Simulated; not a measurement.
**C2H7NSSi: vertical spin-state energies, by script**

Wanted for C2H7NSSi: vertical spin-state energies. SMILES: C=C(N)[SiH2]S.

Computed with the Python package of the program. Level of theory: r2SCAN/def2-TZVP.

## (1) The system

Bond lengths: C1–C2 1.334 Å, C2–N3 1.417 Å, C2–Si4 1.946 Å, Si4–S5 2.176 Å, C1–H6 1.162 Å, C1–H7 1.070 Å, N3–H8 0.987 Å, N3–H9 1.036 Å, Si4–H10 1.537 Å, Si4–H11 1.405 Å, S5–H12 1.329 Å. Angles (14 of 16 angles, heavy atoms first): C1–C2–N3 124.5°, C1–C2–Si4 115.3°, N3–C2–Si4 120.3°, C2–Si4–S5 104.4°, C2–C1–H6 117.9°, C2–C1–H7 127.9°, C2–N3–H8 110.3°, C2–N3–H9 111.3°, C2–Si4–H10 104.8°, C2–Si4–H11 113.0°, S5–Si4–H10 107.5°, S5–Si4–H11 113.8°, Si4–S5–H12 94.9°, H6–C1–H7 114.1°.

The script holds or builds the structure itself.

## (2) The code

Input file spin.py:

```python
"""Vertical spin-state energies of C2H7NSSi."""

import dft as az

GEOMETRY = """
C     0.56890    1.58870    0.25650
C    -0.12560    0.45120    0.21050
N    -1.54010    0.37300    0.25270
Si    0.94180   -1.16710    0.04600
S     0.49140   -1.91140   -1.94890
H    -0.02400    2.58640    0.31320
H     1.62980    1.71460    0.19150
H    -1.82310   -0.44750    0.72300
H    -1.95200    1.23310    0.65800
H     0.32500   -2.14950    1.05490
H     2.31070   -0.94730    0.27340
H    -0.72590   -1.37930   -1.99680
"""

molecule = az.Crystal.molecule()
for line in GEOMETRY.strip().splitlines():
    symbol, *xyz = line.split()
    molecule = molecule.atom(symbol, [float(v) for v in xyz])

job = molecule.calculation().basis(gaussian="def2-TZVP").functional("r2scan")
found = {}
for unpaired in [0, 2]:
    summary = job.spin("collinear", total=unpaired).run().report
    s = unpaired / 2
    found[unpaired] = summary["free_energy_ev"]
    print(f"2S+1 = {unpaired + 1}: E = {found[unpaired]:.5f} eV, <S^2> = {abs(summary['mean_field']['state']['spin_squared']):.3f} (pure state {s * (s + 1):.2f})")
lowest = min(found, key=found.get)
for unpaired, e in found.items():
    print(f"multiplicity {unpaired + 1}: {23.060548 * (e - found[lowest]):.1f} kcal/mol above the lowest")
```

## (3) The input behind the calls

The package turns the script's settings into the engine's input (first run):

```yaml
crystal:
  periodic: [false, false, false]
  atoms:
    - { symbol: C, position_ang: [0.5689, 1.5887, 0.2565] }
    - { symbol: C, position_ang: [-0.1256, 0.4512, 0.2105] }
    - { symbol: "N", position_ang: [-1.5401, 0.373, 0.2527] }
    - { symbol: Si, position_ang: [0.9418, -1.1671, 0.046] }
    - { symbol: S, position_ang: [0.4914, -1.9114, -1.9489] }
    - { symbol: H, position_ang: [-0.024, 2.5864, 0.3132] }
    - { symbol: H, position_ang: [1.6298, 1.7146, 0.1915] }
    - { symbol: H, position_ang: [-1.8231, -0.4475, 0.723] }
    - { symbol: H, position_ang: [-1.952, 1.2331, 0.658] }
    - { symbol: H, position_ang: [0.325, -2.1495, 1.0549] }
    - { symbol: H, position_ang: [2.3107, -0.9473, 0.2734] }
    - { symbol: H, position_ang: [-0.7259, -1.3793, -1.9968] }
basis:
  gaussian:
    orbitals: def2-TZVP
hamiltonian:
  xc: r2scan
magnetization:
  spin_polarized: true
  initial_magnetization: 0.0
```

## (4) Launch

On the command line:

```sh
python spin.py
```

The program printed:

```text
2S+1 = 1: E = -22389.35596 eV, <S^2> = 0.000 (pure state 0.00)
2S+1 = 3: E = -22385.67309 eV, <S^2> = 2.011 (pure state 2.00)
multiplicity 1: 0.0 kcal/mol above the lowest
multiplicity 3: 84.9 kcal/mol above the lowest
```

It took 51 s on 1 thread of Arm Neoverse V2, shared host; peak memory 0.46 GiB.

## (5) What changed from run to run

The engine's inputs for the other runs:

Run 2, against run 1:

```diff
@@ -23 +23 @@
-  initial_magnetization: 0.0
+  initial_magnetization: 2.0
```

## (6) What each run gave

The 2 runs, in the order started:

```csv
run,2S+1,energy from run 1 (eV),<S²>,SCF cycles,CPU time (s)
1,1,0.0000,0.00,20,22
2,3,3.6829,2.01,30,28
```

## (7) Results

| quantity | value |
| --- | --- |
| runs compared | 2 |
| lowest | run 1 (2S+1 = 1) |
| next above it by | 3.683 eV |

What this shows: In order: multiplicity 1 (+0.00 eV) and multiplicity 3 (+3.68 eV), all at the one geometry. The geometry is a force-field or estimated start, not a minimum of this method, and the basis set is short of its limit. All parts are taken at fixed geometry, without zero-point energy.
